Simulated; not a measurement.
**C6H12 (cis-4-Methyl-2-pentene): B3LYP/6-31G(d) (spherical functions)**

What is the electronic atomisation energy of C6H12 (cis-4-Methyl-2-pentene) at B3LYP/6-31G* (spherical functions)? 

The results are computed with an electronic-structure code.

29 further runs of the same task are left out: 29 set aside as unsound or not needed. Runs told in other sessions of the task aren't counted.

### Step 1. The molecule

C6H12 has 18 atoms, charge 0, and is taken as a singlet. As SMILES, `C/C=C\C(C)C`. The coordinates come from a PBE0-D4/def2-TZVP relaxation. This is one conformer, not always the lowest.

Some bond lengths: C1–C2 1.491 Å, C2–C3 1.330 Å, C3–C4 1.497 Å, C4–C5 1.526 Å, C4–C6 1.526 Å, C1–H7 1.095 Å, C1–H8 1.090 Å, C1–H9 1.095 Å, C2–H10 1.088 Å, C3–H11 1.090 Å, C4–H12 1.094 Å, C5–H13 1.093 Å, C5–H14 1.094 Å, C5–H15 1.092 Å, C6–H16 1.094 Å, C6–H17 1.092 Å. Some angles: C1–C2–C3 127.7°, C2–C3–C4 128.2°, C3–C4–C5 110.3°, C3–C4–C6 110.3°, C5–C4–C6 110.7°, C1–C2–H10 115.1°, C3–C2–H10 117.2°, C2–C1–H7 110.7°, C2–C1–H8 112.9°, C2–C1–H9 110.7°.

### Step 2. A single-point energy at B3LYP/6-31G(d) (spherical functions)

molecule.yaml

```yaml
crystal:
  periodic: [false, false, false]
  atoms:
    - {symbol: C, position_ang: [1.246440, -1.936650, -0.997750]}
    - {symbol: C, position_ang: [1.663220, -0.680150, -0.310810]}
    - {symbol: C, position_ang: [0.880010, 0.277490, 0.176940]}
    - {symbol: C, position_ang: [-0.615120, 0.345760, 0.164700]}
    - {symbol: C, position_ang: [-1.082920, 1.569170, -0.619110]}
    - {symbol: C, position_ang: [-1.155190, 0.380110, 1.591960]}
    - {symbol: H, position_ang: [1.670340, -1.985420, -2.005930]}
    - {symbol: H, position_ang: [0.164380, -2.034520, -1.084530]}
    - {symbol: H, position_ang: [1.621320, -2.813910, -0.460770]}
    - {symbol: H, position_ang: [2.737830, -0.546660, -0.204310]}
    - {symbol: H, position_ang: [1.364960, 1.131200, 0.650620]}
    - {symbol: H, position_ang: [-1.014530, -0.545910, -0.327910]}
    - {symbol: H, position_ang: [-2.174290, 1.634770, -0.627320]}
    - {symbol: H, position_ang: [-0.697160, 2.487970, -0.166630]}
    - {symbol: H, position_ang: [-0.733000, 1.534310, -1.652960]}
    - {symbol: H, position_ang: [-0.771760, 1.253440, 2.128650]}
    - {symbol: H, position_ang: [-0.857590, -0.510650, 2.149170]}
    - {symbol: H, position_ang: [-2.246940, 0.439640, 1.595970]}
basis:
  gaussian:
    orbitals: 6-31G_st_-spherical.json
hamiltonian:
  xc: {name: B3LYP}
accuracy: high
output: {orbitals: {seedname: orbitals}}
```

The basis set 6-31G* is read from a file made from the Basis Set Exchange's data (not shown).

Started as:

```sh
$ dft run molecule.yaml --threads 1 --pin off --max-ram 3480MiB --events-out events.jsonl --progress --plain --runs-dir runs
```

Standard output:

```text
Warning: RAYON_NUM_THREADS=1 ignored (pool sized by the plan → 1); use --threads N
Functional definition: B3LYP
  name "B3LYP"
  parameter a0 = 0.2
  parameter ax = 0.72
  parameter ac = 0.81
  exchange = (1 - a0 - ax)*slater_x + ax*b88_x + a0*exact_x
  correlation = (1 - ac)*vwn_rpa_c + ac*lyp_c
2809 factors; integrals over basis functions are off by at most 3.1e-9 eV
mean field evaluation 1: about -6407.0392 eV, gradient 6.4e1 eV
mean field evaluation 2: about -6404.0942 eV, gradient 7.1e1 eV
mean field evaluation 4: about -6417.3311 eV, gradient 4.2e0 eV
mean field evaluation 8: about -6417.7304 eV, gradient 3.6e-1 eV
mean field evaluation 16: about -6417.7307 eV, gradient 4.1e-5 eV
mean field -6417.73066827 eV, -235.8472519647 hartree, gradient 7.8e-8 eV, S^2 0.000000; 0 other end points of the search recorded, 0 dependent functions left out
reference -6417.73071106 eV, -235.8472535373 hartree; 24, 24 occupied and 84, 84 virtual orbitals, 2809 factors
Total energy: -6417.73071106 eV, -235.8472535373 hartree
```

It took 17 s on 1 thread of Arm Neoverse V1, shared host; peak memory 0.47 GiB.

### Step 3. The C atom at the same level

molecule.yaml

```yaml
crystal:
  periodic: [false, false, false]
  atoms:
    - {symbol: C, position_ang: [0.000000, 0.000000, 0.000000]}
basis:
  gaussian:
    orbitals: 6-31G_st_-spherical.json
accuracy: high
hamiltonian:
  xc: {name: B3LYP}
magnetization:
  spin_polarized: true
  initial_magnetization: 2
```

The basis set 6-31G* is read from a file made from the Basis Set Exchange's data (not shown).

Run the same way, it converges to -37.84469 Eh (log not shown).

### Step 4. The H atom

job.yaml

```yaml
crystal:
  periodic: [false, false, false]
  atoms:
    - symbol: H
      position_ang: [0.000000, 0.000000, 0.000000]
basis:
  gaussian:
    orbitals: "6-31G*"
magnetization:
  spin_polarized: true
  initial_magnetization: 1
hamiltonian:
  xc: {name: B3LYP}
accuracy: high
```

Started as:

```sh
$ dft run job.yaml --threads 1 --pin off --max-ram 3480MiB --events-out events.jsonl --progress --plain --runs-dir runs
```

Standard output:

```text
Warning: RAYON_NUM_THREADS=1 ignored (pool sized by the plan → 1); use --threads N
Functional definition: B3LYP
  name "B3LYP"
  parameter a0 = 0.2
  parameter ax = 0.72
  parameter ac = 0.81
  exchange = (1 - a0 - ax)*slater_x + ax*b88_x + a0*exact_x
  correlation = (1 - ac)*vwn_rpa_c + ac*lyp_c
3 factors; integrals over basis functions are off by at most 5.4e-10 eV
mean field evaluation 1: about -13.6135 eV, gradient 2.1e-1 eV
mean field evaluation 2: about -13.6127 eV, gradient 2.0e-1 eV
mean field evaluation 4: about -13.6131 eV, gradient 4.2e-7 eV
mean field evaluation 8: about -13.6131 eV, gradient 8.0e-10 eV
mean field -13.61309805 eV, -0.5002721262 hartree, gradient 8.6e-9 eV, S^2 0.750000; 0 other end points of the search recorded, 0 dependent functions left out
reference -13.61311596 eV, -0.5002727842 hartree; 1, 0 occupied and 1, 2 virtual orbitals, 3 factors
Total energy: -13.61311596 eV, -0.5002727842 hartree
```

It took 0.12 s on 1 thread of Arm Neoverse V1, shared host.

### Step 5. Outcome

At B3LYP/6-31G* (spherical functions):

| quantity | value |
| --- | --- |
| molecule: total energy | -235.84725 Eh |
| molecule: HOMO energy | -6.40 eV |
| molecule: LUMO energy | 1.00 eV |
| molecule: HOMO–LUMO gap | 7.40 eV |
| C atom: total energy | -37.84469 Eh |
| C atom: ⟨S²⟩ | 2.002 |
| H atom: total energy | -0.50027 Eh |
| H atom: ⟨S²⟩ | 0.750 |
| electronic atomisation energy | 75.534 eV |

In words: Taking the molecule apart into free atoms costs 75.53 eV (1742 kcal/mol), before zero-point energy and without spin-orbit coupling.
